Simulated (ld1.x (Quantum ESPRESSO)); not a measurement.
**A PAW potential for Ir, from input to tests**

Task: generate the file, and judge it by its errors in other configurations, its logarithmic derivatives, its ghosts and its cutoff.

Program: ld1.x (Quantum ESPRESSO) 7.5. Reference atom: PBE, scalar-relativistic, spherical and spin-unpolarised. All values are calculated.

## 1. Starting point

Typed settings, in words:

- element: iridium (Ir, Z = 77)
- type: PAW
- frozen core: [Xe] 4f14
- valence charge: 9
- reference configuration: 5d7 6s2 6p0
- partial waves: 6s (bound): rcut 2.35, rcutus 2.70 bohr; 6s channel at -0.05 Ry: rcut 2.35, rcutus 2.70 bohr; 6p (bound, empty): rcut 3.95, rcutus 4.30 bohr; 6p channel at 1.05 Ry: rcut 3.95, rcutus 4.30 bohr; 5d (bound): rcut 1.85, rcutus 2.25 bohr; 5d channel at 0.65 Ry: rcut 1.85, rcutus 2.25 bohr; 5f channel at 0.25 Ry: rcut 3.50, rcutus 4.10 bohr; 5f channel at 1 Ry: rcut 3.50, rcutus 4.10 bohr
- local potential: all-electron potential smoothed inside 3.45 bohr (lloc = -1)
- core correction: Bessel-smoothed model core inside 1.35 bohr
- augmentation charge: BESSEL, radius 1.60 bohr

An earlier all-electron run gives the scale for the radii.

All-electron outer shells of the reference configuration (PBE, scalar-relativistic, ld1.x):

```csv
shell,level (eV),outermost node (bohr),outermost maximum (bohr)
4f,-62.19,–,0.39
5p,-54.70,0.54,1.01
5d,-7.15,0.59,1.29
6s,-6.33,1.17,2.38
6p,-1.22,1.39,3.47
```

## 2. Generating the potential

File Ir.in:

```
 &input
   title='Ir', zed=77., rel=1, dft='PBE', iswitch=3,
   config='[Xe] 4f14 5d7 5f-2 6s2 6p0',
   nld=4, rlderiv=4.65, eminld=-3.0, emaxld=5.0, deld=0.02
 /
 &inputp
   pseudotype=3, lpaw=.true., tm=.true., lloc=-1, rcloc=3.45,
   nlcc=.true., new_core_ps=.true., rcore=1.35,
   which_augfun='BESSEL', rmatch_augfun=1.60,
   file_pseudopw='Ir.UPF', file_wfcaegen='ae.wfc', file_wfcncgen='nc.wfc', file_beta='beta', file_chi='chi', file_wfcusgen='us.wfc'
 /
8
6S  1  0   2.00   0.00  2.35  2.70  0.0
6S  1  0   0.00  -0.05  2.35  2.70  0.0
6P  2  1   0.00   0.00  3.95  4.30  0.0
6P  2  1   0.00   1.05  3.95  4.30  0.0
5D  3  2   7.00   0.00  1.85  2.25  0.0
5D  3  2   0.00   0.65  1.85  2.25  0.0
5F  4  3  -2.00   0.25  3.50  4.10  0.0
5F  4  3  -2.00   1.00  3.50  4.10  0.0
 &test
   configts(1)='5d7 6s2 6p0'
 /
```

The run is started by

```console
$ ld1.x < Ir.in > Ir.out
```

Output in Ir.out (without the banner and most projector matrices):

```text
     Program LD1 v.7.5
     --------------------------- All-electron run ----------------------------

     Ir
     scalar relativistic calculation

     atomic number is 77.00
     dft =PBE   lsd =0 sic =0 latt =0  beta=0.20 tr2=1.0E-14
     Exchange-correlation= PBE
                           (   1   4   3   4   0   0   0)
     mesh =1277 r(mesh) = 100.10249 a.u. xmin = -7.00 dx = 0.01250
     1 Ry =  13.60569312 eV, c = 137.03599908

     n l     nl                  e(Ry)          e(Ha)          e(eV)
     1 0     1S 1( 2.00)     -5596.0956     -2798.0478    -76138.7589
     2 0     2S 1( 2.00)      -978.9318      -489.4659    -13319.0457
     2 1     2P 1( 6.00)      -850.3235      -425.1617    -11569.2402
     3 0     3S 1( 2.00)      -228.9657      -114.4829     -3115.2374
     3 1     3P 1( 6.00)      -191.3673       -95.6836     -2603.6843
     4 0     4S 1( 2.00)       -48.8466       -24.4233      -664.5919
     4 1     4P 1( 6.00)       -36.5182       -18.2591      -496.8553
     3 2     3D 1(10.00)      -150.0207       -75.0104     -2041.1361
     5 0     5S 1( 2.00)        -7.2018        -3.6009       -97.9852
     5 1     5P 1( 6.00)        -4.0202        -2.0101       -54.6982
     4 2     4D 1(10.00)       -21.3872       -10.6936      -290.9872
     4 3     4F 1(14.00)        -4.5710        -2.2855       -62.1919
     5 2     5D 1( 7.00)        -0.5253        -0.2627        -7.1472
     6 0     6S 1( 2.00)        -0.4653        -0.2327        -6.3309
     6 1     6P 1( 0.00)        -0.0894        -0.0447        -1.2160

     final scf error:  5.4E-15 reached in  24 iterations

     Etot =  -35655.108730 Ry,  -17827.554365 Ha, -485112.467649 eV

     Ekin =   39651.015484 Ry,   19825.507742 Ha,  539479.548692 eV
     Encl =  -88486.601676 Ry,  -44243.300838 Ha,-1203921.547906 eV
     Eh   =   13872.563745 Ry,    6936.281873 Ha,  188745.845145 eV
     Exc  =    -692.086283 Ry,    -346.043141 Ha,   -9416.313581 eV

     normalization and overlap integrals

     s(1S/1S) =  1.000000  <r> =   0.0174  <r2> =    0.0004  r(max) =   0.0108
     s(2S/2S) =  1.000000  <r> =   0.0736  <r2> =    0.0064  r(max) =   0.0620
     s(2P/2P) =  1.000000  <r> =   0.0662  <r2> =    0.0054  r(max) =   0.0514
     s(3S/3S) =  1.000000  <r> =   0.1904  <r2> =    0.0415  r(max) =   0.1749
     s(3P/3P) =  1.000000  <r> =   0.1913  <r2> =    0.0424  r(max) =   0.1749
     s(4S/4S) =  1.000000  <r> =   0.4233  <r2> =    0.2022  r(max) =   0.3990
     s(4P/4P) =  1.000000  <r> =   0.4505  <r2> =    0.2307  r(max) =   0.4195
     s(3D/3D) =  1.000000  <r> =   0.1733  <r2> =    0.0352  r(max) =   0.1414
     s(5S/5S) =  1.000000  <r> =   0.9777  <r2> =    1.0729  r(max) =   0.8880
     s(5P/5P) =  1.000000  <r> =   1.1338  <r2> =    1.4555  r(max) =   1.0062
     s(4D/4D) =  1.000000  <r> =   0.4784  <r2> =    0.2647  r(max) =   0.4247
     s(4F/4F) =  1.000000  <r> =   0.5352  <r2> =    0.3510  r(max) =   0.3940
     s(5D/5D) =  1.000000  <r> =   1.7200  <r2> =    3.5688  r(max) =   1.2920
     s(6S/6S) =  1.000000  <r> =   2.8992  <r2> =    9.6485  r(max) =   2.3838
     s(6P/6P) =  1.000000  <r> =   4.6523  <r2> =   25.8301  r(max) =   3.4684

     ------------------------ End of All-electron run ------------------------

     --------------------- Generating PAW atomic setup --------------------

      Generating local potential from pseudized AE potential:
      Matching radius rcloc =   3.4500

      Local pseudo, rcloc= 3.425 Estimated cut-off energy=     2.14 Ry

      Computing core charge for nlcc:

       r > 1.36 : true rho core
      Core charge pseudized with two Bessel functions
      Integrated core pseudo-charge :  16.25
      Wfc-us  6S rcutus= 2.668  Estimated cut-off energy=     6.48 Ry
      Wfc-us  6S rcutus= 2.668  Estimated cut-off energy=     7.24 Ry
      Wfc-us  6P rcutus= 4.290  Estimated cut-off energy=     4.18 Ry
      Wfc-us  6P rcutus= 4.290  Estimated cut-off energy=     8.59 Ry
      Wfc-us  5D rcutus= 2.239  Estimated cut-off energy=    23.39 Ry
      Wfc-us  5D rcutus= 2.239  Estimated cut-off energy=    37.30 Ry
      Wfc-us  5F rcutus= 4.080  Estimated cut-off energy=     8.47 Ry
      Wfc-us  5F rcutus= 4.080  Estimated cut-off energy=     9.42 Ry

     Required augmentation: BESSEL   radius:    1.600000
     Suggested rho cutoff for augmentation:  59.05 Ry

     Estimated PAW energy = -720.871008 Ryd

     The PAW screened D coefficients
     0.58657     0.46504     0.00000     0.00000     0.00000     0.00000
     0.00000     0.00000
     0.46504     0.36909     0.00000     0.00000     0.00000     0.00000
     0.00000     0.00000
     0.00000     0.00000     0.12289     0.16238     0.00000     0.00000
     0.00000     0.00000
     0.00000     0.00000     0.16238     0.16239     0.00000     0.00000
     0.00000     0.00000
     0.00000     0.00000     0.00000     0.00000    -1.84108    -1.30275
     0.00000     0.00000
     0.00000     0.00000     0.00000     0.00000    -1.30275    -1.23414
     0.00000     0.00000
     0.00000     0.00000     0.00000     0.00000     0.00000     0.00000
    -0.00613    -0.00834
     0.00000     0.00000     0.00000     0.00000     0.00000     0.00000
    -0.00834    -0.00037

     The PAW descreened D coefficients (US)
     0.07343     0.05470     0.00000     0.00000     0.00000     0.00000
     0.00000     0.00000
     0.05470     0.04067     0.00000     0.00000     0.00000     0.00000
     0.00000     0.00000
     0.00000     0.00000    -0.12707    -0.23599     0.00000     0.00000
     0.00000     0.00000
     0.00000     0.00000    -0.23599    -0.49798     0.00000     0.00000
     0.00000     0.00000
     0.00000     0.00000     0.00000     0.00000    -1.02828    -0.89673
     0.00000     0.00000
     0.00000     0.00000     0.00000     0.00000    -0.89673    -1.07956
     0.00000     0.00000
     0.00000     0.00000     0.00000     0.00000     0.00000     0.00000
    -0.00828     0.01646
     0.00000     0.00000     0.00000     0.00000     0.00000     0.00000
     0.01646     0.07612

     ------------------- End of pseudopotential generation -------------------

     [... the all-electron block is printed once more ...]


     Computing logarithmic derivative in   4.65278
     Computing logarithmic derivative in   4.65278
     Computing the partial wave expansion
     R is outside the sphere for l=    0 j= 0.00
     R is outside the sphere for l=    0 j= 0.00
     R is outside the sphere for l=    1 j= 0.00
     R is outside the sphere for l=    1 j= 0.00
     R is outside the sphere for l=    2 j= 0.00
     R is outside the sphere for l=    2 j= 0.00
     R is outside the sphere for l=    3 j= 0.00
     R is outside the sphere for l=    3 j= 0.00

     ---------------------- Testing the pseudopotential ----------------------

     Ir
     scalar relativistic calculation

     atomic number is 77.00   valence charge is  9.00
     dft = SLA  PW   PBX  PBC   lsd =0 sic =0 latt =0  beta=0.20 tr2=1.0E-14
     mesh =1277 r(mesh) = 100.10249 xmin = -7.00 dx = 0.01250

     n l     nl             e AE (Ry)        e PS (Ry)    De AE-PS (Ry)
     3 2     5D   1( 7.00)       -0.52531       -0.52531        0.00000
     1 0     6S   1( 2.00)       -0.46532       -0.46532        0.00000
     2 1     6P   1( 0.00)       -0.08937       -0.08937        0.00000

     eps = 4.1E-16  iter =  3

     Etot =  -35655.108730 Ry,  -17827.554365 Ha, -485112.467649 eV
     Etotps =  -720.871008 Ry,    -360.435504 Ha,   -9807.949718 eV

     Ekin =     104.060097 Ry,      52.030048 Ha,    1415.809745 eV
     Encl =    -170.462695 Ry,     -85.231348 Ha,   -2319.263123 eV
     Ehrt =      37.617873 Ry,      18.808937 Ha,     511.817236 eV
     Ecxc =    -692.086283 Ry,    -346.043141 Ha,   -9416.313576 eV
     (Ecc =     -31.664851 Ry,     -15.832426 Ha,    -430.822248 eV)

     ---------------------- End of pseudopotential test ----------------------
```

Run time: 2.7 s. Hardware: 1 thread of Neoverse-V1, shared host. This counts the later configuration tests of the new file too.

All-electron and pseudo partial waves u(r) = r·R(r), from the program's wave files:

| r (bohr) | 5d AE | 5d PS |
| --- | --- | --- |
| 0.215 | -0.0629 | 0.0085 |
| 0.430 | -0.3378 | 0.0624 |
| 0.645 | 0.1425 | 0.1828 |
| 0.860 | 0.5642 | 0.3547 |
| 1.075 | 0.7755 | 0.5345 |
| 1.290 | 0.8318 | 0.6716 |
| 1.505 | 0.8027 | 0.7332 |
| 1.720 | 0.7346 | 0.7181 |
| 1.935 | 0.6532 | 0.6526 |
| 2.150 | 0.5714 | 0.5715 |
| 2.365 | 0.4950 | 0.4950 |
| 2.580 | 0.4261 | 0.4261 |
| 2.795 | 0.3653 | 0.3653 |
| 3.010 | 0.3123 | 0.3123 |
| 3.225 | 0.2664 | 0.2664 |
| 3.440 | 0.2270 | 0.2270 |
| 3.655 | 0.1933 | 0.1933 |
| 3.870 | 0.1645 | 0.1645 |
| 4.085 | 0.1399 | 0.1399 |
| 4.300 | 0.1190 | 0.1190 |
| 4.515 | 0.1013 | 0.1013 |
| 4.730 | 0.0862 | 0.0862 |
| 4.945 | 0.0734 | 0.0734 |
| 5.160 | 0.0625 | 0.0625 |
| 5.375 | 0.0532 | 0.0532 |
| 5.590 | 0.0453 | 0.0453 |

## 3. Configuration tests

File Ir.test.in:

```
 &input
   title='Ir', zed=77., rel=1, dft='PBE', iswitch=2,
   config='[Xe] 4f14 5d7 5f-2 6s2 6p0'
 /
 &test
   file_pseudo='Ir.UPF', nconf=8,
   configts(1)='5d7 6s2 6p0',
   configts(2)='5d7 6s1 6p0',
   configts(3)='5d7 6s0 6p0',
   configts(4)='5d6 6s0 6p0',
   configts(5)='5d7 6s1.5 6p0',
   configts(6)='5d8 6s1 6p0',
   configts(7)='5d7 6s0 6p1',
   configts(8)='5d6 6s2 6p1'
 /
```

The run is started by

```console
$ ld1.x < Ir.test.in > Ir.test.out
```

Ir.test.out, the pseudopotential blocks, each with the warnings that came before it:

```text
     ---------------------- Testing the pseudopotential ----------------------

     Ir
     scalar relativistic calculation

     atomic number is 77.00   valence charge is  9.00
     dft =SLA  PW   PBX  PBC   lsd =0 sic =0 latt =0  beta=0.20 tr2=1.0E-14
     mesh =1277 r(mesh) = 100.10249 xmin = -7.00 dx = 0.01250

     n l     nl             e AE (Ry)        e PS (Ry)    De AE-PS (Ry)
     3 2     5D   1( 7.00)       -0.52531       -0.52531        0.00000
     1 0     6S   1( 2.00)       -0.46532       -0.46532        0.00000
     2 1     6P   1( 0.00)       -0.08937       -0.08937        0.00000

     eps = 4.1E-16  iter =  3

     Etot =  -35655.108730 Ry,  -17827.554365 Ha, -485112.467649 eV
     Etotps =  -720.871008 Ry,    -360.435504 Ha,   -9807.949718 eV

     Ekin =     104.060097 Ry,      52.030048 Ha,    1415.809745 eV
     Encl =    -170.462695 Ry,     -85.231348 Ha,   -2319.263123 eV
     Ehrt =      37.617873 Ry,      18.808937 Ha,     511.817236 eV
     Ecxc =    -692.086283 Ry,    -346.043141 Ha,   -9416.313576 eV
     (Ecc =     -31.664851 Ry,     -15.832426 Ha,    -430.822248 eV)

     ---------------------- End of pseudopotential test ----------------------

     ---------------------- Testing the pseudopotential ----------------------

     Ir
     [...]
     n l     nl             e AE (Ry)        e PS (Ry)    De AE-PS (Ry)
     3 2     5D   1( 7.00)       -1.12623       -1.12627        0.00005
     1 0     6S   1( 1.00)       -0.99710       -0.99721        0.00011
     2 1     6P   1( 0.00)       -0.52978       -0.52933       -0.00045

     eps = 2.3E-15  iter =  9

     Etot =  -35654.382617 Ry,  -17827.191308 Ha, -485102.588376 eV
     Etotps =  -720.144592 Ry,    -360.072296 Ha,   -9798.066322 eV
     dEtot_ae =       0.726113 Ry
     dEtot_ps =       0.726416 Ry,   Delta E=      -0.000303 Ry

     [...]
     ---------------------- End of pseudopotential test ----------------------

     ---------------------- Testing the pseudopotential ----------------------

     Ir
     [...]
     n l     nl             e AE (Ry)        e PS (Ry)    De AE-PS (Ry)
     3 2     5D   1( 7.00)       -1.79401       -1.79481        0.00080
     1 0     6S   1( 0.00)       -1.57894       -1.57980        0.00086
     2 1     6P   1( 0.00)       -1.03352       -1.03329       -0.00023

     eps = 9.7E-15  iter =  9

     Etot =  -35653.098698 Ry,  -17826.549349 Ha, -485085.119762 eV
     Etotps =  -718.859843 Ry,    -359.429922 Ha,   -9780.586424 eV
     dEtot_ae =       2.010033 Ry
     dEtot_ps =       2.011165 Ry,   Delta E=      -0.001132 Ry

     [...]
     ---------------------- End of pseudopotential test ----------------------

     Warning: n=3, l=2 expected 0 nodes, found 1
     ---------------------- Testing the pseudopotential ----------------------

     Ir
     [...]
     n l     nl             e AE (Ry)        e PS (Ry)    De AE-PS (Ry)
     3 2     5D   1( 6.00)       -2.71097       -2.72663        0.01566  !
     1 0     6S   1( 0.00)       -2.30919       -2.31443        0.00524  !
     2 1     6P   1( 0.00)       -1.66297       -1.65634       -0.00663  !

     eps = 5.8E-15  iter =  7

     Etot =  -35650.853964 Ry,  -17825.426982 Ha, -485054.578605 eV
     Etotps =  -716.607426 Ry,    -358.303713 Ha,   -9749.940725 eV
     dEtot_ae =       4.254766 Ry
     dEtot_ps =       4.263582 Ry,   Delta E=      -0.008816 Ry

     [...]
     ---------------------- End of pseudopotential test ----------------------

     ---------------------- Testing the pseudopotential ----------------------

     Ir
     [...]
     n l     nl             e AE (Ry)        e PS (Ry)    De AE-PS (Ry)
     3 2     5D   1( 7.00)       -0.81628       -0.81626       -0.00002
     1 0     6S   1( 1.50)       -0.72399       -0.72401        0.00002
     2 1     6P   1( 0.00)       -0.29931       -0.29909       -0.00022

     eps = 8.0E-15  iter =  9

     Etot =  -35654.812181 Ry,  -17827.406091 Ha, -485108.432895 eV
     Etotps =  -720.574341 Ry,    -360.287170 Ha,   -9803.913351 eV
     dEtot_ae =       0.296549 Ry
     dEtot_ps =       0.296668 Ry,   Delta E=      -0.000119 Ry

     [...]
     ---------------------- End of pseudopotential test ----------------------

     ---------------------- Testing the pseudopotential ----------------------

     Ir
     [...]
     n l     nl             e AE (Ry)        e PS (Ry)    De AE-PS (Ry)
     3 2     5D   1( 8.00)       -0.39811       -0.39604       -0.00207
     1 0     6S   1( 1.00)       -0.40788       -0.40881        0.00094
     2 1     6P   1( 0.00)       -0.06712       -0.06714        0.00002

     eps = 5.8E-15  iter = 10

     Etot =  -35655.133255 Ry,  -17827.566627 Ha, -485112.801320 eV
     Etotps =  -720.893730 Ry,    -360.446865 Ha,   -9808.258866 eV
     dEtot_ae =      -0.024524 Ry
     dEtot_ps =      -0.022722 Ry,   Delta E=      -0.001802 Ry

     [...]
     ---------------------- End of pseudopotential test ----------------------

     ---------------------- Testing the pseudopotential ----------------------

     Ir
     [...]
     n l     nl             e AE (Ry)        e PS (Ry)    De AE-PS (Ry)
     3 2     5D   1( 7.00)       -1.23677       -1.23605       -0.00073
     1 0     6S   1( 0.00)       -1.07500       -1.07545        0.00045
     2 1     6P   1( 1.00)       -0.59048       -0.59085        0.00037

     eps = 8.4E-15  iter = 21

     Etot =  -35653.907016 Ry,  -17826.953508 Ha, -485096.117499 eV
     Etotps =  -719.668639 Ry,    -359.834319 Ha,   -9791.590651 eV
     dEtot_ae =       1.201714 Ry
     dEtot_ps =       1.202369 Ry,   Delta E=      -0.000655 Ry

     [...]
     ---------------------- End of pseudopotential test ----------------------

     ---------------------- Testing the pseudopotential ----------------------

     Ir
     [...]
     n l     nl             e AE (Ry)        e PS (Ry)    De AE-PS (Ry)
     3 2     5D   1( 6.00)       -0.79436       -0.79912        0.00476
     1 0     6S   1( 2.00)       -0.61801       -0.61868        0.00067
     2 1     6P   1( 1.00)       -0.17687       -0.17580       -0.00107

     eps = 7.8E-15  iter = 18

     Etot =  -35654.582496 Ry,  -17827.291248 Ha, -485105.307865 eV
     Etotps =  -720.343039 Ry,    -360.171519 Ha,   -9800.766329 eV
     dEtot_ae =       0.526234 Ry
     dEtot_ps =       0.527969 Ry,   Delta E=      -0.001735 Ry

     [...]
     ---------------------- End of pseudopotential test ----------------------
```

Excitation and ionisation energies from 5d7 6s2 6p0, with the error of the potential. A star marks tests that logged a warning.

```tsv
valence configuration	charge	ΔE all-electron (eV)	error AE − PS (meV)
5d7 6s1 6p0	+1	9.879	-4.1
5d7 6s0 6p0	+2	27.348	-15
5d6 6s0 6p0 *	+3	57.889	-120
5d7 6s1.5 6p0	+0.5	4.035	-1.6
5d8 6s1 6p0	0	-0.334	-25
5d7 6s0 6p1	+1	16.350	-8.9
5d6 6s2 6p1	0	7.160	-24
```

## 4. Logarithmic derivatives

Taken from the files of the generation run. The phase is arctan(r·u′/u) with u = r·R, unwrapped, with energies in Ry. A pole is an energy at which the radial function vanishes at the test radius. The pseudo phase is shifted by a multiple of π to meet the all-electron one at the reference energy. Levels narrower than the energy grid can be missing from the poles. Left out: p, where the overlap operator is not positive , so their phases aren't trusted. The last column is the largest difference on the grid between −1 and +1 Ry.

```tsv
channel	radius (bohr)	reference (Ry)	poles AE	poles PS	window around the reference with phases within 0.05 rad (Ry)	largest difference near zero (rad)
s	4.65	-0.47	-0.34, 1.85	-0.34, 1.85, 4.67	below 3.1	0.001
d	4.65	-0.53	-0.51, 1.31, 4.04	-0.51, 1.31, 4.08	below 2.5	0.000
f	4.65	0.25	1.40, 3.31	1.40, 3.86	below 2.0	0.000
```

Phases (rad) along the scan:

| E (Ry) | s AE | s PS | d AE | d PS |
| --- | --- | --- | --- | --- |
| -3.00 | 1.441 | 1.441 | 1.448 | 1.448 |
| -2.52 | 1.428 | 1.428 | 1.437 | 1.437 |
| -2.04 | 1.409 | 1.409 | 1.423 | 1.423 |
| -1.56 | 1.379 | 1.379 | 1.402 | 1.402 |
| -1.08 | 1.317 | 1.317 | 1.368 | 1.368 |
| -0.60 | 0.762 | 0.762 | 1.231 | 1.231 |
| -0.12 | -1.746 | -1.746 | -1.916 | -1.916 |
| 0.36 | -2.100 | -2.100 | -2.673 | -2.673 |
| 0.84 | -4.117 | -4.118 | -4.486 | -4.486 |
| 1.32 | -4.588 | -4.588 | -4.716 | -4.716 |
| 1.80 | -4.704 | -4.704 | -4.846 | -4.846 |
| 2.28 | -4.779 | -4.781 | -5.182 | -5.172 |
| 2.76 | -4.880 | -4.889 | -7.420 | -7.401 |
| 3.24 | -5.272 | -5.431 | -7.735 | -7.729 |
| 3.72 | -7.450 | -7.566 | -7.819 | -7.815 |
| 4.20 | -7.723 | -7.769 | -7.870 | -7.865 |
| 4.68 | -7.798 | -7.855 | -7.920 | -7.912 |

## 5. Plane-wave convergence, by spherical Bessel functions

This step uses the generator's waves and projectors in a separate script. Basis: spherical Bessel functions vanishing at 20 bohr, q² up to the cutoff; potential fixed at the reference.

No cutoffs are read. The overlap operator is not positive in p (lowest eigenvalue -4.165), so the test is not defined there. The ghost test is not conclusive.

## 6. Results

| quantity | value |
| --- | --- |
| cutoffs | not determined |
| bound ghosts | not determined |
| largest test error (AE − PS) | -120 meV, for 5d6 6s0 6p0 (this test logged a warning) |
| largest phase difference near zero energy, channels read | 0.001 rad |
| lowest eigenvalue of the overlap (Bessel basis) | -4.165 (p) |

**Reading.** The overlap operator is not positive definite in p, so a plane-wave run would break down once the basis is large enough. The worst unpolarised test, 5d6 6s0 6p0, is off by 120 meV on 57.9 eV; by total energies transferability rates as fair for so large an energy. That test lies far up in energy; among those under 40 eV, nearer to bonding, the largest error is 25 meV. No cutoffs are read. Ghosts could not be judged. Near zero energy the phases of the channels with partial waves that could be evaluated agree within 0.001 rad. All of this concerns the isolated atom, not yet a solid.
